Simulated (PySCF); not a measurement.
# ethyldichloroborane (C2H5BCl2): core binding energies at several levels of theory, part 2 of 3

PySCF 2.14.0. Atoms count from 0.

**6. Core-electron binding energies: PBE, X2C**

Job settings and geometry (Å):

```
{"job": {"kind": "xps", "xc": "PBE"}, "charge": 0, "multiplicity": 1}
C     -1.161159     0.214240    -0.350263
C     -0.007786    -0.521528     0.316129
B      1.406762     0.135682     0.246994
Cl     1.705324     1.622253    -0.634286
Cl     2.771429    -0.620173     1.054420
H     -1.326086     1.200550     0.109370
H     -0.963219     0.387496    -1.418670
H     -2.100781    -0.352385    -0.270471
H     -0.217682    -0.716610     1.384377
H      0.115409    -1.536642    -0.109488
```

Method: delta-SCF UKS PBE, pcX-2 on the ionised atom, pcseg-1 elsewhere, spin-free X2C.

What it wrote:

```text
ground state, core basis on atom 0 (C), 134 functions
  cycle   1  E = -1026.49133258  |g| = 4.73e-01
  cycle   2  E = -1026.41753449  |g| = 7.07e-01
  cycle   3  E = -1026.55247945  |g| = 5.88e-02
  cycle   4  E = -1026.55340641  |g| = 1.46e-02
  cycle   5  E = -1026.55346589  |g| = 4.51e-03
  cycle   6  E = -1026.55347294  |g| = 1.50e-03
  cycle   7  E = -1026.55347233  |g| = 2.02e-04
  E(ground) = -1026.55400637 Eh
hole in C 1s of atom 0
  cycle   1  E = -1015.34431984  |g| = 1.52e+00
  cycle   2  E = -1014.43621086  |g| = 1.99e+00
  cycle   3  E = -1015.84220993  |g| = 3.35e-01
  cycle   4  E = -1015.87668824  |g| = 1.68e-01
  cycle   5  E = -1015.89133191  |g| = 6.55e-02
  cycle   6  E = -1015.89377616  |g| = 1.17e-02
  cycle   7  E = -1015.89384504  |g| = 4.23e-03
  cycle   8  E = -1015.89385391  |g| = 1.50e-03
  cycle   9  E = -1015.89385636  |g| = 4.01e-04
  E(ion) = -1015.89435710 Eh   <S^2> = 0.7604   hole on atom = 1.000   binding energy = 290.064 eV
ground state, core basis on atom 1 (C), 134 functions
  cycle   1  E = -1026.55348932  |g| = 7.20e-02
  cycle   2  E = -1026.55344171  |g| = 1.83e-02
  cycle   3  E = -1026.55333750  |g| = 2.70e-02
  cycle   4  E = -1026.55351959  |g| = 2.47e-03
  cycle   5  E = -1026.55352218  |g| = 3.92e-04
  E(ground) = -1026.55399833 Eh
hole in C 1s of atom 1
  cycle   1  E = -1015.33923651  |g| = 1.53e+00
  cycle   2  E = -1014.23455673  |g| = 2.11e+00
  cycle   3  E = -1015.80296034  |g| = 4.25e-01
  cycle   4  E = -1015.82655631  |g| = 3.53e-01
  cycle   5  E = -1015.89744641  |g| = 5.23e-02
  cycle   6  E = -1015.89874850  |g| = 9.95e-03
  cycle   7  E = -1015.89879839  |g| = 3.63e-03
  cycle   8  E = -1015.89880513  |g| = 1.34e-03
  cycle   9  E = -1015.89880622  |g| = 3.89e-04
  E(ion) = -1015.89931393 Eh   <S^2> = 0.7602   hole on atom = 1.000   binding energy = 289.929 eV
ground state, core basis on atom 2 (B), 134 functions
  cycle   1  E = -1026.55096862  |g| = 6.26e-02
  cycle   2  E = -1026.55036569  |g| = 5.50e-02
  cycle   3  E = -1026.55094604  |g| = 3.21e-02
  cycle   4  E = -1026.55123486  |g| = 5.90e-03
  cycle   5  E = -1026.55124299  |g| = 6.47e-04
  cycle   6  E = -1026.55124324  |g| = 9.47e-05
  E(ground) = -1026.55166949 Eh
hole in B 1s of atom 2
  cycle   1  E = -1018.87401143  |g| = 1.19e+00
  cycle   2  E = -1016.02488145  |g| = 2.53e+00
  cycle   3  E = -1019.20256642  |g| = 4.17e-01
  cycle   4  E = -1019.25677963  |g| = 2.89e-01
  cycle   5  E = -1019.29247762  |g| = 1.33e-01
  cycle   6  E = -1019.30226492  |g| = 4.96e-02
  cycle   7  E = -1019.30405000  |g| = 1.32e-02
  cycle   8  E = -1019.30414080  |g| = 6.00e-03
  cycle   9  E = -1019.30416615  |g| = 1.60e-03
  cycle  10  E = -1019.30416796  |g| = 5.12e-04
  cycle  11  E = -1019.30416703  |g| = 2.27e-04
  E(ion) = -1019.30456178 Eh   <S^2> = 0.7780   hole on atom = 1.000   binding energy = 197.204 eV
ground state, core basis on atom 3 (Cl), 145 functions
  cycle   1  E = -1026.74118455  |g| = 4.13e-01
  cycle   2  E = -1026.74131583  |g| = 4.74e-02
  cycle   3  E = -1026.74123788  |g| = 3.69e-02
  cycle   4  E = -1026.74144843  |g| = 1.14e-02
  cycle   5  E = -1026.74148695  |g| = 1.94e-03
  cycle   6  E = -1026.74149025  |g| = 3.82e-04
  E(ground) = -1026.74188392 Eh
hole in Cl 1s of atom 3
  cycle   1  E = -921.68711634  |g| = 5.56e+00
  cycle   2  E = -921.54284662  |g| = 2.55e+00
  cycle   3  E = -922.13501596  |g| = 1.21e+00
  cycle   4  E = -922.85691561  |g| = 3.75e-01
  cycle   5  E = -922.91722962  |g| = 2.03e-01
  cycle   6  E = -922.94036784  |g| = 5.79e-02
  cycle   7  E = -922.94202231  |g| = 2.04e-02
  cycle   8  E = -922.94222601  |g| = 3.01e-03
  cycle   9  E = -922.94223100  |g| = 1.21e-03
  cycle  10  E = -922.94223131  |g| = 2.08e-04
  E(ion) = -922.94270111 Eh   <S^2> = 0.7509   hole on atom = 1.000   binding energy = 2824.520 eV
hole in Cl 2p of atom 3
  cycle   1  E = -1018.70575942  |g| = 1.67e+00
  cycle   2  E = -1018.25385105  |g| = 1.60e+00
  cycle   3  E = -1019.00503797  |g| = 4.85e-01
  cycle   4  E = -1019.13223458  |g| = 2.47e-01
  cycle   5  E = -1019.16375310  |g| = 9.27e-02
  cycle   6  E = -1019.16792426  |g| = 2.60e-02
  cycle   7  E = -1019.16824492  |g| = 6.07e-03
  cycle   8  E = -1019.16825992  |g| = 2.49e-03
  cycle   9  E = -1019.16826204  |g| = 4.15e-04
  E(ion) = -1019.16863606 Eh   <S^2> = 0.7513   hole on atom = 1.001   binding energy = 206.079 eV
  2p3/2 = 205.423 eV   2p1/2 = 207.083 eV
```

It took 13 s on 1 thread of Arm Neoverse V1, shared host; peak memory 0.5 GiB.

The holes in one table. −ε is the ground-state orbital energy:

| hole | stands for | environment | ΔSCF (eV; 2p as the shell's mean) | −ε (eV) | ⟨S²⟩ |
| --- | --- | --- | --- | --- | --- |
| C1s on C0 | C0 | methyl carbon | 290.06 | 269.1 | 0.760 |
| C1s on C1 | C1 | sp3 CH2 bonded to B | 289.93 | 269.3 | 0.760 |
| B1s on B2 | B2 | boron bonded to C, 2 Cl | 197.20 | 179.5 | 0.778 |
| Cl1s on Cl3 | Cl3, Cl4 | chlorine bonded to B | 2824.52 | 2748.8 | 0.751 |
| Cl2p on Cl3 | Cl3, Cl4 | chlorine bonded to B | 205.98 | 190.5 | 0.751 |

Each hole run stands for the others of its class of like atoms.

With the spin-orbit splitting: Cl3 2p3/2 205.42, 2p1/2 207.08 eV. The table gives each 2p level as the mean over the whole 2p shell (two parts 2p3/2, one part 2p1/2), which differs a little from the single hole in the log.

**7. X-ray photoelectron lines: HF, X2C**

Settings changed since step 6:

```diff
@@ -1,2 +1,2 @@
-{"job": {"kind": "xps", "xc": "PBE"}, "charge": 0, "multiplicity": 1}
+{"job": {"kind": "xps", "xc": "HF"}, "charge": 0, "multiplicity": 1}
 C     -1.161159     0.214240    -0.350263
```

Level: delta-SCF UKS HF, pcX-2 on the ionised atom, pcseg-1 elsewhere, spin-free X2C.

What it wrote:

```text
ground state, core basis on atom 0 (C), 134 functions
  cycle   1  E = -1024.82810094  |g| = 4.55e-01
  cycle   2  E = -1024.88981665  |g| = 2.21e-01
  cycle   3  E = -1024.90390920  |g| = 4.89e-02
  cycle   4  E = -1024.90505120  |g| = 7.23e-03
  cycle   5  E = -1024.90508084  |g| = 2.32e-03
  cycle   6  E = -1024.90508429  |g| = 6.32e-04
  cycle   7  E = -1024.90508458  |g| = 1.94e-04
  E(ground) = -1024.90508458 Eh
hole in C 1s of atom 0
  cycle   1  E = -1013.66876410  |g| = 1.49e+00
  cycle   2  E = -1014.03293688  |g| = 7.40e-01
  cycle   3  E = -1014.21130413  |g| = 9.88e-02
  cycle   4  E = -1014.21543459  |g| = 2.07e-02
  cycle   5  E = -1014.21602607  |g| = 1.33e-02
  cycle   6  E = -1014.21639609  |g| = 6.61e-03
  cycle   7  E = -1014.21649696  |g| = 1.95e-03
  cycle   8  E = -1014.21650454  |g| = 5.01e-04
  cycle   9  E = -1014.21650489  |g| = 1.91e-04
  E(ion) = -1014.21650489 Eh   <S^2> = 0.7861   hole on atom = 1.000   binding energy = 290.851 eV
ground state, core basis on atom 1 (C), 134 functions
  cycle   1  E = -1024.90609047  |g| = 2.42e-02
  cycle   2  E = -1024.90613791  |g| = 3.32e-03
  cycle   3  E = -1024.90614035  |g| = 1.35e-03
  cycle   4  E = -1024.90614085  |g| = 1.99e-04
  E(ground) = -1024.90614085 Eh
hole in C 1s of atom 1
  cycle   1  E = -1013.66887472  |g| = 1.50e+00
  cycle   2  E = -1014.01952444  |g| = 7.71e-01
  cycle   3  E = -1014.21826217  |g| = 1.08e-01
  cycle   4  E = -1014.22322990  |g| = 2.21e-02
  cycle   5  E = -1014.22373434  |g| = 1.42e-02
  cycle   6  E = -1014.22407590  |g| = 7.57e-03
  cycle   7  E = -1014.22421739  |g| = 2.08e-03
  cycle   8  E = -1014.22422678  |g| = 6.17e-04
  cycle   9  E = -1014.22422742  |g| = 2.50e-04
  E(ion) = -1014.22422742 Eh   <S^2> = 0.7832   hole on atom = 1.000   binding energy = 290.670 eV
ground state, core basis on atom 2 (B), 134 functions
  cycle   1  E = -1024.90482226  |g| = 3.28e-02
  cycle   2  E = -1024.90502387  |g| = 8.82e-03
  cycle   3  E = -1024.90504377  |g| = 3.30e-03
  cycle   4  E = -1024.90504708  |g| = 4.54e-04
  E(ground) = -1024.90504708 Eh
hole in B 1s of atom 2
  cycle   1  E = -1017.18850983  |g| = 1.16e+00
  cycle   2  E = -1017.33573502  |g| = 7.53e-01
  cycle   3  E = -1017.57995834  |g| = 1.82e-01
  cycle   4  E = -1017.59711252  |g| = 2.38e-02
  cycle   5  E = -1017.59796312  |g| = 1.33e-02
  cycle   6  E = -1017.59835865  |g| = 7.43e-03
  cycle   7  E = -1017.59851292  |g| = 3.82e-03
  cycle   8  E = -1017.59856315  |g| = 1.75e-03
  cycle   9  E = -1017.59857530  |g| = 7.28e-04
  cycle  10  E = -1017.59857740  |g| = 3.40e-04
  E(ion) = -1017.59857740 Eh   <S^2> = 0.7924   hole on atom = 1.000   binding energy = 198.819 eV
ground state, core basis on atom 3 (Cl), 145 functions
  cycle   1  E = -1025.09016441  |g| = 1.15e-01
  cycle   2  E = -1025.09036533  |g| = 9.81e-03
  cycle   3  E = -1025.09037491  |g| = 2.57e-03
  cycle   4  E = -1025.09037625  |g| = 7.34e-04
  cycle   5  E = -1025.09037655  |g| = 2.86e-04
  E(ground) = -1025.09037655 Eh
hole in Cl 1s of atom 3
  cycle   1  E = -919.87129142  |g| = 5.42e+00
  cycle   2  E = -920.97062690  |g| = 1.14e+00
  cycle   3  E = -921.08261428  |g| = 1.02e-01
  cycle   4  E = -921.08457889  |g| = 1.34e-02
  cycle   5  E = -921.08465540  |g| = 3.39e-03
  cycle   6  E = -921.08466482  |g| = 1.22e-03
  cycle   7  E = -921.08466649  |g| = 4.48e-04
  E(ion) = -921.08466649 Eh   <S^2> = 0.7526   hole on atom = 1.000   binding energy = 2830.140 eV
hole in Cl 2p of atom 3
  cycle   1  E = -1017.05150422  |g| = 1.63e+00
  cycle   2  E = -1017.45215652  |g| = 5.49e-01
  cycle   3  E = -1017.49724184  |g| = 2.89e-02
  cycle   4  E = -1017.49772226  |g| = 9.91e-03
  cycle   5  E = -1017.49781134  |g| = 4.67e-03
  cycle   6  E = -1017.49784021  |g| = 1.88e-03
  cycle   7  E = -1017.49784567  |g| = 6.92e-04
  cycle   8  E = -1017.49784643  |g| = 2.60e-04
  E(ion) = -1017.49784643 Eh   <S^2> = 0.7580   hole on atom = 1.001   binding energy = 206.603 eV
  2p3/2 = 206.049 eV   2p1/2 = 207.655 eV
```

Wall time 15 s (1 thread of Arm Neoverse V1, shared host); peak memory 0.51 GiB.

The holes in one table. −ε is the ground-state orbital energy:

| hole | stands for | environment | ΔSCF (eV; 2p as the shell's mean) | −ε (eV) | ⟨S²⟩ |
| --- | --- | --- | --- | --- | --- |
| C1s on C0 | C0 | methyl carbon | 290.85 | 305.8 | 0.786 |
| C1s on C1 | C1 | sp3 CH2 bonded to B | 290.67 | 305.8 | 0.783 |
| B1s on B2 | B2 | boron bonded to C, 2 Cl | 198.82 | 210.0 | 0.792 |
| Cl1s on Cl3 | Cl3, Cl4 | chlorine bonded to B | 2830.14 | 2863.2 | 0.753 |
| Cl2p on Cl3 | Cl3, Cl4 | chlorine bonded to B | 206.58 | 218.7 | 0.758 |

Each hole run stands for the others of its class of like atoms.

With the spin-orbit splitting: Cl3 2p3/2 206.05, 2p1/2 207.65 eV. The table gives each 2p level as the mean over the whole 2p shell (two parts 2p3/2, one part 2p1/2), which differs a little from the single hole in the log.

**8. Core holes by ΔSCF: SCAN, X2C**

Settings changed since step 7:

```diff
@@ -1,2 +1,2 @@
-{"job": {"kind": "xps", "xc": "HF"}, "charge": 0, "multiplicity": 1}
+{"job": {"kind": "xps", "basis": "pcX-1"}, "charge": 0, "multiplicity": 1}
 C     -1.161159     0.214240    -0.350263
```

Level: delta-SCF UKS SCAN, pcX-1 on the ionised atom, pcseg-1 elsewhere, spin-free X2C.

What it wrote:

```text
ground state, core basis on atom 0 (C), 113 functions
  cycle   1  E = -1027.04238740  |g| = 4.49e-01
  cycle   2  E = -1027.00868101  |g| = 5.71e-01
  cycle   3  E = -1027.09666242  |g| = 5.38e-02
  cycle   4  E = -1027.09738312  |g| = 1.83e-02
  cycle   5  E = -1027.09745743  |g| = 9.14e-03
  cycle   6  E = -1027.09748236  |g| = 1.76e-03
  cycle   7  E = -1027.09748313  |g| = 4.54e-04
  E(ground) = -1027.11093320 Eh
hole in C 1s of atom 0
  cycle   1  E = -1015.85403060  |g| = 1.50e+00
  cycle   2  E = -1015.31792953  |g| = 1.71e+00
  cycle   3  E = -1016.36733381  |g| = 3.11e-01
  cycle   4  E = -1016.40222943  |g| = 8.80e-02
  cycle   5  E = -1016.40518725  |g| = 5.44e-02
  cycle   6  E = -1016.40696561  |g| = 8.47e-03
  cycle   7  E = -1016.40700624  |g| = 3.96e-03
  cycle   8  E = -1016.40701568  |g| = 1.84e-03
  cycle   9  E = -1016.40701898  |g| = 6.43e-04
  cycle  10  E = -1016.40701958  |g| = 2.12e-04
  E(ion) = -1016.41952117 Eh   <S^2> = 0.7677   hole on atom = 1.000   binding energy = 290.928 eV
ground state, core basis on atom 1 (C), 113 functions
  cycle   1  E = -1027.09729780  |g| = 4.57e-02
  cycle   2  E = -1027.09700261  |g| = 5.54e-02
  cycle   3  E = -1027.09776418  |g| = 2.79e-03
  cycle   4  E = -1027.09776157  |g| = 2.44e-03
  cycle   5  E = -1027.09776690  |g| = 4.65e-04
  E(ground) = -1027.11143104 Eh
hole in C 1s of atom 1
  cycle   1  E = -1015.85008651  |g| = 1.51e+00
  cycle   2  E = -1015.14811771  |g| = 1.82e+00
  cycle   3  E = -1016.33823561  |g| = 3.89e-01
  cycle   4  E = -1016.37724950  |g| = 2.46e-01
  cycle   5  E = -1016.41184189  |g| = 4.62e-02
  cycle   6  E = -1016.41290530  |g| = 7.64e-03
  cycle   7  E = -1016.41293851  |g| = 3.15e-03
  cycle   8  E = -1016.41294593  |g| = 1.50e-03
  cycle   9  E = -1016.41294846  |g| = 7.18e-04
  cycle  10  E = -1016.41294781  |g| = 3.25e-04
  E(ion) = -1016.42453020 Eh   <S^2> = 0.7668   hole on atom = 1.000   binding energy = 290.805 eV
ground state, core basis on atom 2 (B), 113 functions
  cycle   1  E = -1027.09341948  |g| = 3.70e-02
  cycle   2  E = -1027.09307871  |g| = 4.68e-02
  cycle   3  E = -1027.09367602  |g| = 6.85e-03
  cycle   4  E = -1027.09368799  |g| = 4.08e-03
  cycle   5  E = -1027.09369353  |g| = 2.64e-04
  E(ground) = -1027.10944428 Eh
hole in B 1s of atom 2
  cycle   1  E = -1019.39234321  |g| = 1.18e+00
  cycle   2  E = -1017.16557026  |g| = 2.24e+00
  cycle   3  E = -1019.71223800  |g| = 4.08e-01
  cycle   4  E = -1019.78573624  |g| = 2.10e-01
  cycle   5  E = -1019.80496264  |g| = 9.78e-02
  cycle   6  E = -1019.81059232  |g| = 3.74e-02
  cycle   7  E = -1019.81172596  |g| = 1.29e-02
  cycle   8  E = -1019.81177451  |g| = 6.51e-03
  cycle   9  E = -1019.77497235  |g| = 4.14e-01
  cycle  10  E = -1019.75571643  |g| = 4.96e-01
  cycle  11  E = -1019.81148909  |g| = 6.90e-02
  cycle  12  E = -1019.81177341  |g| = 1.48e-02
  cycle  13  E = -1019.81179802  |g| = 9.26e-03
  cycle  14  E = -1019.81181333  |g| = 6.95e-03
  cycle  15  E = -1019.81178119  |g| = 1.29e-02
  cycle  16  E = -1019.81178943  |g| = 1.12e-02
  cycle  17  E = -1019.81178756  |g| = 1.14e-02
  cycle  18  E = -1019.81178745  |g| = 1.14e-02
  cycle  19  E = -1019.81178642  |g| = 1.14e-02
  cycle  20  E = -1019.81189921  |g| = 1.88e-02
  cycle  21  E = -1019.81187871  |g| = 1.04e-02
  cycle  22  E = -1019.81195996  |g| = 2.41e-02
  cycle  23  E = -1019.81189062  |g| = 2.43e-02
  cycle  24  E = -1019.81189251  |g| = 2.15e-02
  cycle  25  E = -1019.81193505  |g| = 6.19e-03
  cycle  26  E = -1019.81196902  |g| = 2.19e-02
  cycle  27  E = -1019.79389552  |g| = 3.09e-01
  cycle  28  E = -1019.81192604  |g| = 1.46e-02
  cycle  29  E = -1019.81195491  |g| = 2.05e-02
  cycle  30  E = -1019.81195254  |g| = 2.02e-02
  cycle  31  E = -1019.81191027  |g| = 9.06e-03
  cycle  32  E = -1019.81191086  |g| = 1.02e-02
  cycle  33  E = -1019.81190025  |g| = 5.36e-03
  cycle  34  E = -1019.81189481  |g| = 3.60e-03
  cycle  35  E = -1019.81189269  |g| = 3.08e-03
  cycle  36  E = -1019.81189203  |g| = 3.13e-03
  cycle  37  E = -1019.81189149  |g| = 2.75e-03
  cycle  38  E = -1019.81188906  |g| = 2.45e-03
  cycle  39  E = -1019.81189129  |g| = 2.58e-03
  cycle  40  E = -1019.81189371  |g| = 3.24e-03
  cycle  41  E = -1019.81189512  |g| = 3.66e-03
  cycle  42  E = -1019.81190739  |g| = 1.03e-02
  cycle  43  E = -1019.81193614  |g| = 2.24e-02
  cycle  44  E = -1019.81194604  |g| = 2.53e-02
  cycle  45  E = -1019.81193897  |g| = 2.45e-02
  cycle  46  E = -1019.81192439  |g| = 2.00e-02
  cycle  47  E = -1019.81191748  |g| = 1.21e-02
  cycle  48  E = -1019.81191933  |g| = 1.04e-02
  cycle  49  E = -1019.81189045  |g| = 3.07e-03
  cycle  50  E = -1019.81189092  |g| = 3.10e-03
hole again with damping 0.5
  cycle   1  E = -1019.39234321  |g| = 1.18e+00
  cycle   2  E = -1017.16557026  |g| = 2.24e+00
  cycle   3  E = -1018.80255677  |g| = 1.24e+00
  cycle   4  E = -1019.47235491  |g| = 7.98e-01
  cycle   5  E = -1019.61769265  |g| = 5.63e-01
  cycle   6  E = -1018.45732318  |g| = 1.62e+00
  cycle   7  E = -1019.80151061  |g| = 1.32e-01
  cycle   8  E = -1019.80294334  |g| = 1.07e-01
  cycle   9  E = -1019.69539030  |g| = 7.04e-01
  cycle  10  E = -1019.80804008  |g| = 1.70e-01
  cycle  11  E = -1019.81149601  |g| = 2.20e-02
  cycle  12  E = -1019.81165994  |g| = 1.47e-02
  cycle  13  E = -1019.81181133  |g| = 1.99e-02
  cycle  14  E = -1019.81181104  |g| = 1.02e-02
  cycle  15  E = -1019.81182936  |g| = 7.41e-03
  cycle  16  E = -1019.81183200  |g| = 5.68e-03
  cycle  17  E = -1019.81183239  |g| = 5.93e-03
  cycle  18  E = -1019.81182464  |g| = 3.54e-03
  cycle  19  E = -1019.81182135  |g| = 5.59e-03
  cycle  20  E = -1019.81182092  |g| = 7.07e-03
  cycle  21  E = -1019.81182070  |g| = 7.52e-03
  cycle  22  E = -1019.81182230  |g| = 6.55e-03
  cycle  23  E = -1019.81184677  |g| = 2.21e-02
  cycle  24  E = -1019.81182581  |g| = 1.38e-02
  cycle  25  E = -1019.81182439  |g| = 4.27e-03
  cycle  26  E = -1019.81182115  |g| = 6.66e-03
  cycle  27  E = -1019.81182313  |g| = 4.76e-03
  cycle  28  E = -1019.81181998  |g| = 9.72e-03
  cycle  29  E = -1019.81182486  |g| = 2.91e-03
  cycle  30  E = -1019.81182549  |g| = 3.19e-03
  cycle  31  E = -1019.81182523  |g| = 2.27e-03
  cycle  32  E = -1019.81182857  |g| = 1.57e-03
  cycle  33  E = -1019.81182704  |g| = 1.44e-03
  cycle  34  E = -1019.81182699  |g| = 1.63e-03
  cycle  35  E = -1019.81182643  |g| = 8.87e-03
  cycle  36  E = -1019.81182597  |g| = 4.12e-03
  cycle  37  E = -1019.81182617  |g| = 1.08e-03
  cycle  38  E = -1019.81182597  |g| = 4.50e-04
  E(ion) = -1019.82363731 Eh   <S^2> = 0.8044   hole on atom = 0.992   binding energy = 198.257 eV
ground state, core basis on atom 3 (Cl), 125 functions
  cycle   1  E = -1027.27932220  |g| = 3.13e-01
  cycle   2  E = -1027.27945348  |g| = 2.59e-02
  cycle   3  E = -1027.27939824  |g| = 1.95e-02
  cycle   4  E = -1027.27948509  |g| = 1.12e-02
  cycle   5  E = -1027.27951338  |g| = 8.31e-04
  cycle   6  E = -1027.27951293  |g| = 2.90e-04
  E(ground) = -1027.27716665 Eh
hole in Cl 1s of atom 3
  cycle   1  E = -922.06323316  |g| = 5.47e+00
  cycle   2  E = -922.59682850  |g| = 2.10e+00
  cycle   3  E = -923.04069150  |g| = 7.18e-01
  cycle   4  E = -923.23745037  |g| = 3.21e-01
  cycle   5  E = -923.29337861  |g| = 1.24e-01
  cycle   6  E = -923.30166006  |g| = 3.46e-02
  cycle   7  E = -923.30219276  |g| = 1.40e-02
  cycle   8  E = -923.30229202  |g| = 3.22e-03
  cycle   9  E = -923.30229713  |g| = 9.99e-04
  cycle  10  E = -923.30229888  |g| = 1.96e-04
  E(ion) = -923.30885334 Eh   <S^2> = 0.7521   hole on atom = 1.000   binding energy = 2829.122 eV
hole in Cl 2p of atom 3
  cycle   1  E = -1019.19824890  |g| = 1.70e+00
  cycle   2  E = -1019.23137405  |g| = 1.21e+00
  cycle   3  E = -1019.59171371  |g| = 3.09e-01
  cycle   4  E = -1019.63910636  |g| = 1.62e-01
  cycle   5  E = -1019.65440840  |g| = 4.20e-02
  cycle   6  E = -1019.65530713  |g| = 1.17e-02
  cycle   7  E = -1019.65537509  |g| = 3.38e-03
  cycle   8  E = -1019.65538017  |g| = 1.13e-03
  cycle   9  E = -1019.65538119  |g| = 2.91e-04
  E(ion) = -1019.66230712 Eh   <S^2> = 0.7513   hole on atom = 1.001   binding energy = 207.211 eV
  2p3/2 = 206.616 eV   2p1/2 = 208.259 eV
```

It took 29 s on 1 thread of Arm Neoverse V1, shared host; peak memory 0.51 GiB.

Binding energies by hole, beside the orbital energy of the ground state; the difference holds orbital relaxation and, for a density functional, its self-interaction error:

| hole | stands for | environment | ΔSCF (eV; 2p as the shell's mean) | −ε (eV) | ⟨S²⟩ |
| --- | --- | --- | --- | --- | --- |
| C1s on C0 | C0 | methyl carbon | 290.93 | 273.6 | 0.768 |
| C1s on C1 | C1 | sp3 CH2 bonded to B | 290.81 | 273.7 | 0.767 |
| B1s on B2 | B2 | boron bonded to C, 2 Cl | 198.26 | 182.6 | 0.804 |
| Cl1s on Cl3 | Cl3, Cl4 | chlorine bonded to B | 2829.12 | 2764.1 | 0.752 |
| Cl2p on Cl3 | Cl3, Cl4 | chlorine bonded to B | 207.16 | 193.9 | 0.751 |

Each hole run stands for the others of its class of like atoms.

With the spin-orbit splitting: Cl3 2p3/2 206.62, 2p1/2 208.26 eV. The table gives each 2p level as the mean over the whole 2p shell (two parts 2p3/2, one part 2p1/2), which differs a little from the single hole in the log.

(Continued in part 3 of 3.)
